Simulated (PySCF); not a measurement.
# UHF/ANO-RCC-MB (sfX2C) run of CH2NOSn (SMILES O=C=[N][SnH2])

What is the vertical doublet–quartet gap of CH2NOSn at UHF/ANO-RCC-MB (sfX2C)? 

Program for the calculation: PySCF 2.14.0.

## 1. The molecule

CH2NOSn: 6 atoms, total charge 0, spin state doublet. As SMILES, `O=C=[N][SnH2]`. Geometry: relaxed at PBE0-D4/def2-TZVP.

Bond lengths: O1–C2 1.169 Å, C2–N3 1.200 Å, N3–Sn4 2.028 Å, Sn4–H5 1.720 Å, Sn4–H6 1.722 Å. Angles: O1–C2–N3 177.0°, C2–N3–Sn4 143.1°, N3–Sn4–H5 103.3°, N3–Sn4–H6 104.0°, H5–Sn4–H6 112.0°.

## 2. A single-point energy at UHF/ANO-RCC-MB (sfX2C)

Input file geometry.xyz:

```xyz
6

O      1.570300    -2.129800     1.227400
C      1.069400    -1.201300     0.724700
N      0.608600    -0.217300     0.215700
Sn    -1.068500     0.526400    -0.649600
H     -0.474600     1.299100    -2.067100
H     -1.663100     1.659000     0.502600
```

Input file run.py:

```python
from pyscf import gto, scf

mol = gto.M(
    atom='geometry.xyz',
    spin=1,
    basis='ano-rcc-mb',
    max_memory=1860,
    verbose=4,
)

myscf = scf.UHF(mol)
myscf = myscf.sfx2c1e()
myscf.conv_tol = 1e-10
myscf.kernel()
if not myscf.converged:
    myscf = myscf.newton().run(myscf.mo_coeff, myscf.mo_occ)

e_tot = myscf.e_tot
print('E(%s) = %.9f' % ('HF', e_tot))
```

The run is started by

```sh
OMP_NUM_THREADS=1 python run.py
```

Log:

```text
PySCF version 2.14.0

[... 118 lines left out ...]
converged SCF energy = -6341.85173988524  <S^2> = 0.75570114  2S+1 = 2.005693
E(HF) = -6341.851739885
```

It took 7.5 s on 1 thread of Arm Neoverse V1, shared host; peak memory 0.15 GiB.

## 3. The quartet

Input file calc.py:

```python
from pyscf import gto, scf

system = gto.Mole()
system.atom = '''
O      1.570300    -2.129800     1.227400
C      1.069400    -1.201300     0.724700
N      0.608600    -0.217300     0.215700
Sn    -1.068500     0.526400    -0.649600
H     -0.474600     1.299100    -2.067100
H     -1.663100     1.659000     0.502600
'''
system.spin = 3
system.basis = 'ano-rcc-mb'
system.max_memory = 1860
system.verbose = 3
system.build()

myscf = scf.UHF(system)
myscf = myscf.x2c()
myscf.conv_tol = 1e-10
myscf.kernel()
if not myscf.converged:
    myscf = myscf.newton().run(myscf.mo_coeff, myscf.mo_occ)

e_tot = myscf.e_tot
print(f'total energy: {e_tot:.8f} hartree')
```

The run is started by

```sh
OMP_NUM_THREADS=1 python calc.py
```

Log:

```text
WARN: HOMO 0.091779419507481 >= LUMO -0.308731271064773

converged SCF energy = -6341.65858794034  <S^2> = 3.8769117  2S+1 = 4.0629604
total energy: -6341.65858794 hartree
```

Wall time 7.8 s (1 thread of Arm Neoverse V1, shared host); peak memory 0.15 GiB.

## 4. Results

Level: UHF/ANO-RCC-MB (sfX2C).

```
                                        quantity           value
                           doublet: total energy  -6341.85174 Eh
                          doublet: dipole moment          4.93 D
     doublet: HOMO energy (highest over α and β)        -9.89 eV
      doublet: LUMO energy (lowest over α and β)        -1.56 eV
                                   doublet: ⟨S²⟩           0.756
                           quartet: total energy  -6341.65859 Eh
                          quartet: dipole moment          2.20 D
     quartet: HOMO energy (highest over α and β)        -5.35 eV
      quartet: LUMO energy (lowest over α and β)        -1.10 eV
                                   quartet: ⟨S²⟩           3.877
vertical energy of the quartet above the doublet        5.256 eV
```

**Reading.** At this shape the quartet lies 5.26 eV (507 kJ/mol) above the doublet. In a minimal basis such a difference can be off by several eV, whatever the method. Mulliken charges (doublet) run from -0.54 on N3 to +0.67 on Sn4. ⟨S²⟩ (quartet) is 3.88 where a pure quartet has 3.75: the reference is spin-contaminated.
